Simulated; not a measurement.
Debugging a rigid scan of one bond length of CH₄Ge, SMILES [CH3][GeH] (the DFT code, driven from Python).

The cells in order, each with its output:

```python
import warnings

import dft as az
import numpy as np
```

```python
GEOMETRY = """
C    -0.07170   -0.45740   -0.41960
Ge    0.73590    0.29770    1.15970
H    -1.24840   -0.46720   -0.27980
H     0.34900   -1.41680   -0.64550
H     0.09190    0.24540   -1.31170
H     0.18540    1.73430    1.45060
"""
```

```python
warnings.simplefilter("ignore", az.DeckWarning)

system = az.Crystal.molecule()
for line in GEOMETRY.strip().splitlines():
    symbol, *xyz = line.split()
    system = system.atom(symbol, [float(v) for v in xyz])
```

```python
symbols = [site.symbol for site in system.cartesian_sites]
start = np.array([site.position_ang for site in system.cartesian_sites])
axis = (start[4] - start[0]) / np.linalg.norm(start[4] - start[0])
moving = [4]
lengths, energies = [1.01, 1.056, 1.102, 1.147, 1.193, 1.239, 1.285, 1.354], []
for length in lengths:
    xyz = start.copy()
    xyz[moving] += (length - np.linalg.norm(start[4] - start[0])) * axis
    point = az.Crystal.molecule()
    for symbol, xyz in zip(symbols, xyz):
        point = point.atom(symbol, xyz.tolist())
    calculation = (
        point.calculation()
        .basis(gaussian="def2-SVP")
        .correlation("ccsd_t")
        .charge(0.5)
    )
    rep = calculation.run(threads=1).report
    energies.append(rep["free_energy_ev"])
    print(f"r = {length:6.3f} A  E = {energies[-1]:.5f} eV  <S^2> = {abs(rep['mean_field']['state']['spin_squared']):.3f}")

fit = np.polynomial.Polynomial.fit(lengths, np.array(energies) - min(energies), 4).convert()
roots = [r.real for r in fit.deriv().roots() if abs(r.imag) < 1e-9 and fit.deriv(2)(r.real) > 0]
r_e = min(roots, key=lambda r: abs(r - lengths[int(np.argmin(energies))]))
print(f"minimum of the fit at {r_e:.4f} A, force constant {fit.deriv(2)(r_e):.2f} eV/A^2")
```

    Traceback (most recent call last):
      File "<cell 4>", line 18, in <module>
        rep = calculation.run(threads=1).report
              ~~~~~~~~~~~~~~~^^^^^^^^^^^
      ...
    dft.RefusalError: invalid value for `total_charge`: a molecule in open space takes a whole number

Find the fault and give the corrected session.

The fault: a molecule's charge must be whole. The change:

```diff
--- before
+++ after
@@
         .correlation("ccsd_t")
-        .charge(0.5)
     )
```

Notebook, run cell by cell (the value of a cell's last expression is shown):

(earlier cells as before)

**Cell 4**
```python
symbols = [site.symbol for site in system.cartesian_sites]
start = np.array([site.position_ang for site in system.cartesian_sites])
axis = (start[4] - start[0]) / np.linalg.norm(start[4] - start[0])
moving = [4]
lengths, energies = [1.01, 1.056, 1.102, 1.147, 1.193, 1.239, 1.285, 1.354], []
for length in lengths:
    xyz = start.copy()
    xyz[moving] += (length - np.linalg.norm(start[4] - start[0])) * axis
    point = az.Crystal.molecule()
    for symbol, xyz in zip(symbols, xyz):
        point = point.atom(symbol, xyz.tolist())
    calculation = (
        point.calculation()
        .basis(gaussian="def2-SVP")
        .correlation("ccsd_t")
    )
    rep = calculation.run(threads=1).report
    energies.append(rep["free_energy_ev"])
    print(f"r = {length:6.3f} A  E = {energies[-1]:.5f} eV  <S^2> = {abs(rep['mean_field']['state']['spin_squared']):.3f}")

fit = np.polynomial.Polynomial.fit(lengths, np.array(energies) - min(energies), 4).convert()
roots = [r.real for r in fit.deriv().roots() if abs(r.imag) < 1e-9 and fit.deriv(2)(r.real) > 0]
r_e = min(roots, key=lambda r: abs(r - lengths[int(np.argmin(energies))]))
print(f"minimum of the fit at {r_e:.4f} A, force constant {fit.deriv(2)(r_e):.2f} eV/A^2")
```
Output:
```text
r =  1.010 A  E = -57568.49501 eV  <S^2> = 0.000
r =  1.056 A  E = -57568.63720 eV  <S^2> = 0.000
r =  1.102 A  E = -57568.68599 eV  <S^2> = 0.000
r =  1.147 A  E = -57568.66415 eV  <S^2> = 0.000
r =  1.193 A  E = -57568.58758 eV  <S^2> = 0.000
r =  1.239 A  E = -57568.46974 eV  <S^2> = 0.000
r =  1.285 A  E = -57568.32145 eV  <S^2> = 0.000
r =  1.354 A  E = -57568.06025 eV  <S^2> = 0.000
minimum of the fit at 1.1085 A, force constant 32.76 eV/A^2
```

What to keep in mind:
- Total energies depend on the basis set; only differences at equal settings carry meaning.
- The rest of the molecule is held rigid at a force-field or estimated start geometry, and the basis set is modest; single-reference methods fail as a bond breaks.
- The orbitals are restricted, so S² is zero by construction.
- S² is that of the Hartree-Fock reference.
- The whole script took 14 s on 1 thread of Arm Neoverse V2 (shared host), peak memory 0.23 GiB.

(Lines on the test bed's own set-up are left out of the output.)
